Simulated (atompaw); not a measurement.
# Ga: generating and testing a PAW (atompaw) potential

Task: generate the file, and judge it by its logarithmic derivatives, its ghosts and its cutoff.

Method: atompaw 4.2.0.5, LDA (PW92), scalar-relativistic.

## 1. Starting point

The settings as typed:

| Property | Result |
| --- | --- |
| element | gallium (Ga, Z = 31) |
| type | PAW |
| frozen core | [Ar] |
| valence charge | 13 |
| reference configuration | 3d10 4s2 4p1 |
| partial waves | 4s (bound): rc 2.04 bohr; 4s channel at 4.1 Ry: rc 2.04 bohr; 4p (bound): rc 1.50 bohr; 4p channel at 1.25 Ry: rc 1.50 bohr; 3d (bound): rc 1.22 bohr; 3d channel at -0.25 Ry: rc 1.22 bohr |
| local potential | bessel scheme, radius 1.80 bohr |
| core correction | smooth core density matched at 1.98 bohr |
| augmentation charge | sinc compensation charge, radius 1.90 bohr; PAW radius 2.04 bohr; waves and projectors: custom polynom vanderbiltortho |

The outer shells as boxes (Hund's rule for the drawing; the calculation is spin-unpolarised):

```
[Ar] core
3d [↑↓][↑↓][↑↓][↑↓][↑↓]
4s [↑↓]
4p [↑ ][  ][  ]
```

## 2. The generation run

File Ga.input:

```
Ga 31
LDA-PW scalarrelativistic loggrid 1500 logderivrange -3 5 201
4 4 3 0 0 0
4 1 1
0 0 0
c
c
c
v
c
c
v
v
2
2.04 1.90 1.80 1.98
y
4.1
n
y
1.25
n
y
-0.25
n
custom polynom vanderbiltortho sinc
bessel
2.04
2.04
1.50
1.50
1.22
1.22
PWSCFOUT
UPFDX 0.0125d0 UPFXMIN -7.d0 UPFZMESH 31.d0
END
```

The run is started by

```bash
$ atompaw < Ga.input > Ga.log
```

Output in the file Ga (summary file):

```text
 Completed calculations for Ga (AE)

 Exchange-correlation type: LDA, Perdew-Wang correlation

 Radial integration grid is logarithmic 
 r0 =   2.7104631E-04 h =   8.4024356E-03   n =      1500 rmax =   8.0000000E+01

 Scalar relativistic calculation

 AEatom converged in  46 iterations
   nz     =  31.00
   delta  =       9.707675612396E-16

 All Electron Orbital energies:         
  n  l      occupancy      energy
  1  0      2.0000000E+00 -7.5047108E+02
  2  0      2.0000000E+00 -9.2612684E+01
  3  0      2.0000000E+00 -1.0836287E+01
  4  0      2.0000000E+00 -6.7400126E-01
  2  1      6.0000000E+00 -8.0716808E+01
  3  1      6.0000000E+00 -7.2513221E+00
  4  1      1.0000000E+00 -2.0087905E-01
  3  2      1.0000000E+01 -1.4263954E+00

 Total energy
   Total                    :    -3882.24393082663619

 ---
 Completed calculations for Ga (SC)

 Exchange-correlation type: LDA, Perdew-Wang correlation

 Radial integration grid is logarithmic 
 r0 =   2.7104631E-04 h =   8.4024356E-03   n =      1500 rmax =   8.0000000E+01

 Scalar relativistic calculation

 SCatom converged in   2 iterations
   nz     =  31.00
   delta  =       3.955034725459E-17

 Valence Electron Orbital energies:         
  n  l      occupancy      energy
   4  0      2.0000000E+00 -6.7400126E-01
   4  1      1.0000000E+00 -2.0087905E-01
   3  2      1.0000000E+01 -1.4263954E+00

 Total energy
   Total                    :    -3882.24393083119139
   Valence                  :     -272.10813411658319

 PAW parameters: 
       lmax =            2
         rc =    2.0512225700326021     
        irc =         1064
   rc_shape =    1.9018054861626086     
    rc_vloc =    1.8082901100062492     
    rc_core =    1.9834182243318565     
   Vloc: truncated form - Vps(r)=A.sin(qr)/r for r<rc
   Projector type: polynomial pseudization + Vanderbilt ortho.
   Sinc^2 compensation charge shape zeroed at   1.9018E+00

 Number of basis functions     6
 No.   n  nodes  l      Energy         Cp coeff         Occ
  1    4    3    0   -0.6740013E+00  0.4887995E+02  0.2000000E+01
  2  999    4    0    0.4100000E+01  0.1103947E+01  0.0000000E+00
  3    4    2    1   -0.2008790E+00 -0.1021677E+05  0.1000000E+01
  4  999    3    1    0.1250000E+01 -0.4917286E+03  0.0000000E+00
  5    3    0    2   -0.1426395E+01 -0.7669052E+01  0.1000000E+02
  6  999    1    2   -0.2500000E+00 -0.1592789E+02  0.0000000E+00

 Eigenvalues of overlap operator (in the basis of projectors):
    1        4.12566619E-02
    2        2.64067205E+00
    3        1.06014005E+01
    4        4.56949296E+01
    5        1.21827282E+02
    6        1.17153408E+04

 Orbital leakage outside PAW augmentation regions
   orb  is_core?  %out_of_sphere
   1 0    T          -0.00
   2 0    T           0.00
   3 0    T           0.02
   4 0    F          56.67
   2 1    T           0.00
   3 1    T           0.07
   4 1    F          82.05
   3 2    F           2.07

 Summary of PAW energies
   Total valence energy     :   -272.10814132412207
   Smooth energy            :     62.56992404482078
   One center               :   -334.67806536894284
   Smooth kinetic           :     56.60162799163795
   Vloc energy              :      8.58348569794595
   Smooth exch-corr         :     -8.25102188183891
   One-center xc            :   -136.95953342160900
```

It took 7 s on 1 thread of Intel Xeon Platinum 8488C, shared host.

Partial waves on a coarse radial grid (AE all-electron, PS pseudo):

| r (bohr) | 4s AE | 4s PS |
| --- | --- | --- |
| 0.078 | 0.0610 | 0.0291 |
| 0.157 | 0.1927 | 0.0589 |
| 0.235 | 0.0608 | 0.0891 |
| 0.314 | -0.1307 | 0.1207 |
| 0.392 | -0.2647 | 0.1532 |
| 0.471 | -0.3177 | 0.1875 |
| 0.549 | -0.3001 | 0.2230 |
| 0.628 | -0.2334 | 0.2604 |
| 0.706 | -0.1394 | 0.2986 |
| 0.785 | -0.0311 | 0.3385 |
| 0.863 | 0.0783 | 0.3785 |
| 0.942 | 0.1850 | 0.4194 |
| 1.020 | 0.2822 | 0.4594 |
| 1.098 | 0.3694 | 0.4985 |
| 1.177 | 0.4465 | 0.5366 |
| 1.255 | 0.5116 | 0.5719 |
| 1.334 | 0.5667 | 0.6048 |
| 1.412 | 0.6110 | 0.6338 |
| 1.491 | 0.6467 | 0.6592 |
| 1.569 | 0.6735 | 0.6798 |
| 1.648 | 0.6933 | 0.6960 |
| 1.726 | 0.7062 | 0.7071 |
| 1.805 | 0.7135 | 0.7137 |
| 1.883 | 0.7157 | 0.7157 |
| 1.962 | 0.7135 | 0.7135 |
| 2.040 | 0.7078 | 0.7078 |

## 3. Logarithmic derivatives

Taken from the files of the generation run. The phase is arctan(r·u′/u) with u = r·R, unwrapped, with energies in Ry. A pole is an energy at which the radial function vanishes at the test radius. The pseudo phase is shifted by a multiple of π to meet the all-electron one at the reference energy. Levels narrower than the energy grid can be missing from the poles. The last column is the largest difference on the grid between −1 and +1 Ry.

| channel | radius (bohr) | reference (Ry) | poles AE | poles PS | window around the reference with phases within 0.05 rad (Ry) | largest difference near zero (rad) |
| --- | --- | --- | --- | --- | --- | --- |
| s | 2.05 | -0.67 | 2.32 | 2.32 | the whole range | 0.001 |
| p | 2.05 | -0.20 | 3.77 | 3.81 | the whole range | 0.000 |
| d | 2.05 | -1.43 | -1.29 | -1.29 | the whole range | 0.001 |

Phases (rad) along the scan:

| E (Ry) | d AE | d PS | s AE | s PS |
| --- | --- | --- | --- | --- |
| -3.00 | 1.285 | 1.286 | 1.177 | 1.176 |
| -2.52 | 1.248 | 1.248 | 1.107 | 1.106 |
| -2.04 | 1.165 | 1.165 | 0.994 | 0.993 |
| -1.56 | 0.262 | 0.262 | 0.786 | 0.785 |
| -1.08 | -1.725 | -1.725 | 0.348 | 0.348 |
| -0.60 | -1.845 | -1.845 | -0.403 | -0.403 |
| -0.12 | -1.920 | -1.920 | -0.968 | -0.968 |
| 0.36 | -2.001 | -2.001 | -1.237 | -1.238 |
| 0.84 | -2.114 | -2.114 | -1.378 | -1.378 |
| 1.32 | -2.299 | -2.297 | -1.463 | -1.464 |
| 1.80 | -2.646 | -2.637 | -1.522 | -1.523 |
| 2.28 | -3.257 | -3.233 | -1.567 | -1.567 |
| 2.76 | -3.867 | -3.840 | -1.604 | -1.604 |
| 3.24 | -4.213 | -4.190 | -1.637 | -1.637 |
| 3.72 | -4.396 | -4.377 | -1.668 | -1.668 |
| 4.20 | -4.504 | -4.487 | -1.699 | -1.699 |
| 4.68 | -4.576 | -4.560 | -1.733 | -1.733 |

## 4. Plane-wave convergence, by spherical Bessel functions

A separate test, outside the generator: the pseudo-atom's Hamiltonian at the reference potential is diagonalised in spherical Bessel functions j_l(qr) that vanish at 20 bohr, with q² up to the cutoff.

All-electron valence levels (Ry): 4s -0.6740, 4p -0.2009, 3d -1.4264. The lowest levels of each channel (Ry) by cutoff; the last column sums, over occupied levels, occupation times the distance from the level at 400 Ry. A positive value at high cutoff is not a bound level.

| cutoff (Ry) | s #1 | p #1 | d #1 | f #1 | Σ f·Δε (mRy) |
| --- | --- | --- | --- | --- | --- |
| 8 | -0.6699 | -0.1558 | 0.0494 | 0.1046 | 14811.3 |
| 15 | -0.6739 | -0.1840 | 0.0480 | 0.1046 | 14760.9 |
| 21 | -0.6739 | -0.1953 | -0.0281 | 0.1046 | 13988.7 |
| 35 | -0.6740 | -0.2008 | -1.0849 | 0.1046 | 3415.5 |
| 50 | -0.6740 | -0.2008 | -1.3998 | 0.1046 | 266.0 |
| 60 | -0.6740 | -0.2009 | -1.4205 | 0.1046 | 58.9 |
| 90 | -0.6740 | -0.2009 | -1.4240 | 0.1046 | 24.0 |
| 110 | -0.6740 | -0.2009 | -1.4258 | 0.1046 | 5.7 |
| 120 | -0.6740 | -0.2009 | -1.4261 | 0.1046 | 2.9 |
| 160 | -0.6740 | -0.2009 | -1.4263 | 0.1046 | 1.5 |
| 180 | -0.6740 | -0.2009 | -1.4264 | 0.1046 | 0.5 |
| 230 | -0.6740 | -0.2009 | -1.4264 | 0.1046 | 0.3 |
| 400 | -0.6740 | -0.2009 | -1.4264 | 0.1046 | 0.0 |

The sum stays within 10 mRy from 110 Ry and within 1 mRy from 180 Ry. The sum leaves out empty levels, which can need more. Ghost test: no level below the all-electron spectrum of its channel (s, p, d, f tested).

## 5. What came out

```
                                                quantity                     value
               cutoffs for 10 and 1 mRy, occupied levels         110 Ry and 180 Ry
                                            bound ghosts                none found
largest phase difference near zero energy, channels read                 0.001 rad
         lowest eigenvalue of the overlap (Bessel basis)                 0.162 (s)
        share of valence orbitals outside the PAW sphere  4s 57 %, 4p 82 %, 3d 2 %
                                                UPF file                   written
```

**Reading.** It counts as hard, with 110 Ry needed at the looser tolerance. The slowest occupied level is 3d: taken alone it needs 110 Ry to come within 1 mRy, against 30 Ry for 4p. No bound ghost shows below the valence levels. Near zero energy the phases of the channels with partial waves agree within 0.001 rad. All of this concerns the isolated atom, not yet a solid.
